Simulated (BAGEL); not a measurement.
**Si3NH9 (trisilylamine): HF/3-21G (density fitting with cc-pvqz-jkfit)**

Aim: the vertical ionisation energy of Si3NH9 (trisilylamine) at HF/3-21G (density fitting with cc-pvqz-jkfit), from 2 runs. 

The calculation is run with BAGEL 1.2.2.

2 further runs of the same task are left out: 2 set aside as unsound or not needed.

### 1 Starting point

The species is Si3NH9 (13 atoms), meant as a singlet with charge 0. As SMILES, `[SiH3]N([SiH3])[SiH3]`. Geometry: relaxed at PBE0-D4/def2-TZVP.

Bond lengths: Si1–N2 1.735 Å, N2–Si3 1.735 Å, N2–Si4 1.735 Å, Si1–H5 1.488 Å, Si1–H6 1.487 Å, Si1–H7 1.487 Å, Si3–H8 1.487 Å, Si3–H9 1.487 Å, Si3–H10 1.488 Å, Si4–H11 1.487 Å, Si4–H12 1.488 Å, Si4–H13 1.487 Å. Some angles: Si1–N2–Si3 120.0°, Si1–N2–Si4 120.0°, Si3–N2–Si4 120.0°, N2–Si1–H5 107.2°, N2–Si1–H6 111.4°, N2–Si1–H7 111.4°, N2–Si3–H8 111.4°, N2–Si3–H9 111.4°, N2–Si3–H10 107.2°, N2–Si4–H11 111.4°.

### 2 The energy at HF/3-21G (density fitting with cc-pvqz-jkfit)

Input file calc.json:

```json
{ "bagel": [

{
  "title": "molecule",
  "basis": "3-21g",
  "df_basis": "cc-pvqz-jkfit",
  "angstrom": true,
  "geometry": [
    { "atom": "Si", "xyz": [      -0.519450,       1.440730,      -0.815850 ] },
    { "atom": "N", "xyz": [      -0.000690,      -0.000090,       0.000350 ] },
    { "atom": "Si", "xyz": [       0.784860,       0.112060,       1.543580 ] },
    { "atom": "Si", "xyz": [      -0.265590,      -1.552910,      -0.727470 ] },
    { "atom": "H", "xyz": [      -1.148110,       1.019270,      -2.096710 ] },
    { "atom": "H", "xyz": [      -1.512750,       2.195720,      -0.007190 ] },
    { "atom": "H", "xyz": [       0.625850,       2.343510,      -1.105390 ] },
    { "atom": "H", "xyz": [       0.020170,      -0.607680,       2.596110 ] },
    { "atom": "H", "xyz": [       2.158120,      -0.455830,       1.496860 ] },
    { "atom": "H", "xyz": [       0.862760,       1.555850,       1.894200 ] },
    { "atom": "H", "xyz": [      -1.713780,      -1.813530,      -0.940290 ] },
    { "atom": "H", "xyz": [       0.285610,      -2.575110,       0.202450 ] },
    { "atom": "H", "xyz": [       0.422990,      -1.661990,      -2.040670 ] }
  ]
},

{ "title": "hf", "charge": 0 },

{ "title": "print", "file": "orbitals.molden", "orbitals": true }

]}
```

Launch:

```console
$ BAGEL_NUM_THREADS=1 BAGEL calc.json > calc.out
```

What it wrote:

```text
* using 1 threads per process

  ===============================================================
  ===============================================================

  *** Geometry ***

  { "atom" : "Si", "xyz" : [     -0.981618,      2.722585,     -1.541733 ] },
  { "atom" : "N", "xyz" : [     -0.001304,     -0.000170,      0.000661 ] },
  { "atom" : "Si", "xyz" : [      1.483170,      0.211763,      2.916943 ] },
  { "atom" : "Si", "xyz" : [     -0.501892,     -2.934575,     -1.374719 ] },
  { "atom" : "H", "xyz" : [     -2.169613,      1.926141,     -3.962208 ] },
  { "atom" : "H", "xyz" : [     -2.858683,      4.149309,     -0.013587 ] },
  { "atom" : "H", "xyz" : [      1.182685,      4.428592,     -2.088884 ] },
  { "atom" : "H", "xyz" : [      0.038116,     -1.148349,      4.905937 ] },
  { "atom" : "H", "xyz" : [      4.078256,     -0.861394,      2.828655 ] },
  { "atom" : "H", "xyz" : [      1.630380,      2.940130,      3.579519 ] },
  { "atom" : "H", "xyz" : [     -3.238575,     -3.427075,     -1.776891 ] },
  { "atom" : "H", "xyz" : [      0.539725,     -4.866253,      0.382575 ] },
  { "atom" : "H", "xyz" : [      0.799335,     -3.140706,     -3.856307 ] },

  Number of auxiliary basis functions:     1009

  Since a DF basis is specified, we compute 2- and 3-index integrals:
    o Being stored without compression. Storage requirement is 0.035 GB

  Number of basis functions:       66
  Number of electrons      :       58

    * METHOD: MOLECULE                             1.19

  *** RHF ***

  === Nuclear Repulsion ===
   292.4862625532

      * DIIS with orbital gradients will be used.

  === RHF iteration (3-21g) ===
      0       -921.48566538          0.01706498           0.20
      1       -921.56336171          0.01071200           0.18
      2       -921.59930597          0.00124221           0.18
      3       -921.60020517          0.00007210           0.18
      4       -921.60021087          0.00002273           0.18
      5       -921.60021122          0.00000199           0.18
      6       -921.60021122          0.00000042           0.18
      7       -921.60021122          0.00000013           0.19
      8       -921.60021122          0.00000003           0.19
      9       -921.60021122          0.00000001           0.18
    * SCF iteration converged.

    * Permanent dipole moment:
           (   -0.000552,     0.000175,    -0.000219) a.u.

    * METHOD: HF                                   2.20

    * METHOD: PRINT                                0.01

  ===============================================================
```

Wall time 3.6 s (1 thread of Arm Neoverse V1, shared host); peak memory 0.18 GiB.

### 3 The doublet cation, same level

Input file input.json:

```json
{ "bagel" : [

{
  "title" : "molecule",
  "basis" : "3-21g",
  "df_basis" : "cc-pvqz-jkfit",
  "angstrom" : "true",
  "geometry" : [
    { "atom" : "Si", "xyz" : [      -0.519450,       1.440730,      -0.815850 ] },
    { "atom" : "N", "xyz" : [      -0.000690,      -0.000090,       0.000350 ] },
    { "atom" : "Si", "xyz" : [       0.784860,       0.112060,       1.543580 ] },
    { "atom" : "Si", "xyz" : [      -0.265590,      -1.552910,      -0.727470 ] },
    { "atom" : "H", "xyz" : [      -1.148110,       1.019270,      -2.096710 ] },
    { "atom" : "H", "xyz" : [      -1.512750,       2.195720,      -0.007190 ] },
    { "atom" : "H", "xyz" : [       0.625850,       2.343510,      -1.105390 ] },
    { "atom" : "H", "xyz" : [       0.020170,      -0.607680,       2.596110 ] },
    { "atom" : "H", "xyz" : [       2.158120,      -0.455830,       1.496860 ] },
    { "atom" : "H", "xyz" : [       0.862760,       1.555850,       1.894200 ] },
    { "atom" : "H", "xyz" : [      -1.713780,      -1.813530,      -0.940290 ] },
    { "atom" : "H", "xyz" : [       0.285610,      -2.575110,       0.202450 ] },
    { "atom" : "H", "xyz" : [       0.422990,      -1.661990,      -2.040670 ] }
  ]
},

{ "title" : "uhf", "charge" : 1, "nopen" : 1 },

{ "title" : "print", "file" : "orbitals.molden", "orbitals" : "true" }

]}
```

Launch:

```console
$ BAGEL_NUM_THREADS=1 BAGEL input.json > input.out
```

What it wrote:

```text
* using 1 threads per process

  ===============================================================
  ===============================================================

  *** Geometry ***

  { "atom" : "Si", "xyz" : [     -0.981618,      2.722585,     -1.541733 ] },
  { "atom" : "N", "xyz" : [     -0.001304,     -0.000170,      0.000661 ] },
  { "atom" : "Si", "xyz" : [      1.483170,      0.211763,      2.916943 ] },
  { "atom" : "Si", "xyz" : [     -0.501892,     -2.934575,     -1.374719 ] },
  { "atom" : "H", "xyz" : [     -2.169613,      1.926141,     -3.962208 ] },
  { "atom" : "H", "xyz" : [     -2.858683,      4.149309,     -0.013587 ] },
  { "atom" : "H", "xyz" : [      1.182685,      4.428592,     -2.088884 ] },
  { "atom" : "H", "xyz" : [      0.038116,     -1.148349,      4.905937 ] },
  { "atom" : "H", "xyz" : [      4.078256,     -0.861394,      2.828655 ] },
  { "atom" : "H", "xyz" : [      1.630380,      2.940130,      3.579519 ] },
  { "atom" : "H", "xyz" : [     -3.238575,     -3.427075,     -1.776891 ] },
  { "atom" : "H", "xyz" : [      0.539725,     -4.866253,      0.382575 ] },
  { "atom" : "H", "xyz" : [      0.799335,     -3.140706,     -3.856307 ] },

  Number of auxiliary basis functions:     1009

  Since a DF basis is specified, we compute 2- and 3-index integrals:
    o Being stored without compression. Storage requirement is 0.035 GB

  Number of basis functions:       66
  Number of electrons      :       58

    * METHOD: MOLECULE                             1.18

  *** Open-shell HF ***

  === Nuclear Repulsion ===
   292.4862625532

      * DIIS with orbital gradients will be used.

  === UHF iteration (3-21g) ===
      0       -921.16128658          0.02410713           0.37
      1       -921.25764039          0.01409495           0.36
      2       -921.27884853          0.00817869           0.36
      3       -921.28746702          0.00266444           0.36
      4       -921.29169073          0.00075099           0.36
      5       -921.29207354          0.00011387           0.35
      6       -921.29211661          0.00003172           0.37
      7       -921.29213086          0.00001404           0.36
      8       -921.29213935          0.00000810           0.36
      9       -921.29214279          0.00000195           0.36
     10       -921.29214299          0.00000050           0.36
     11       -921.29214299          0.00000027           0.36
     12       -921.29214300          0.00000008           0.36
     13       -921.29214300          0.00000002           0.37
     14       -921.29214300          0.00000001           0.36
    * SCF iteration converged.

    * S^2 (UHF) is 0.7653

    * Permanent dipole moment:
           (   -0.000089,     0.000213,    -0.000296) a.u.

    * METHOD: UHF                                  5.72

    * METHOD: PRINT                                0.01

  ===============================================================
```

It took 7.2 s on 1 thread of Arm Neoverse V1, shared host; peak memory 0.18 GiB.

### 4 What came out

Level: HF/3-21G (density fitting with cc-pvqz-jkfit).

| quantity | value |
| --- | --- |
| singlet Si3NH9: total energy | -921.60021 Eh |
| singlet Si3NH9: dipole moment | 0.00 D |
| singlet Si3NH9: HOMO energy | -10.38 eV |
| singlet Si3NH9: LUMO energy | 3.74 eV |
| singlet Si3NH9: HOMO–LUMO gap | 14.12 eV |
| doublet cation: total energy | -921.29214 Eh |
| doublet cation: ⟨S²⟩ | 0.765 |
| vertical ionisation energy (to the doublet cation) | 8.383 eV |

In words: Removing an electron at fixed nuclei costs 8.38 eV (809 kJ/mol). The negative HOMO energy of the first species, 10.38 eV, lies 2.00 eV above that difference.
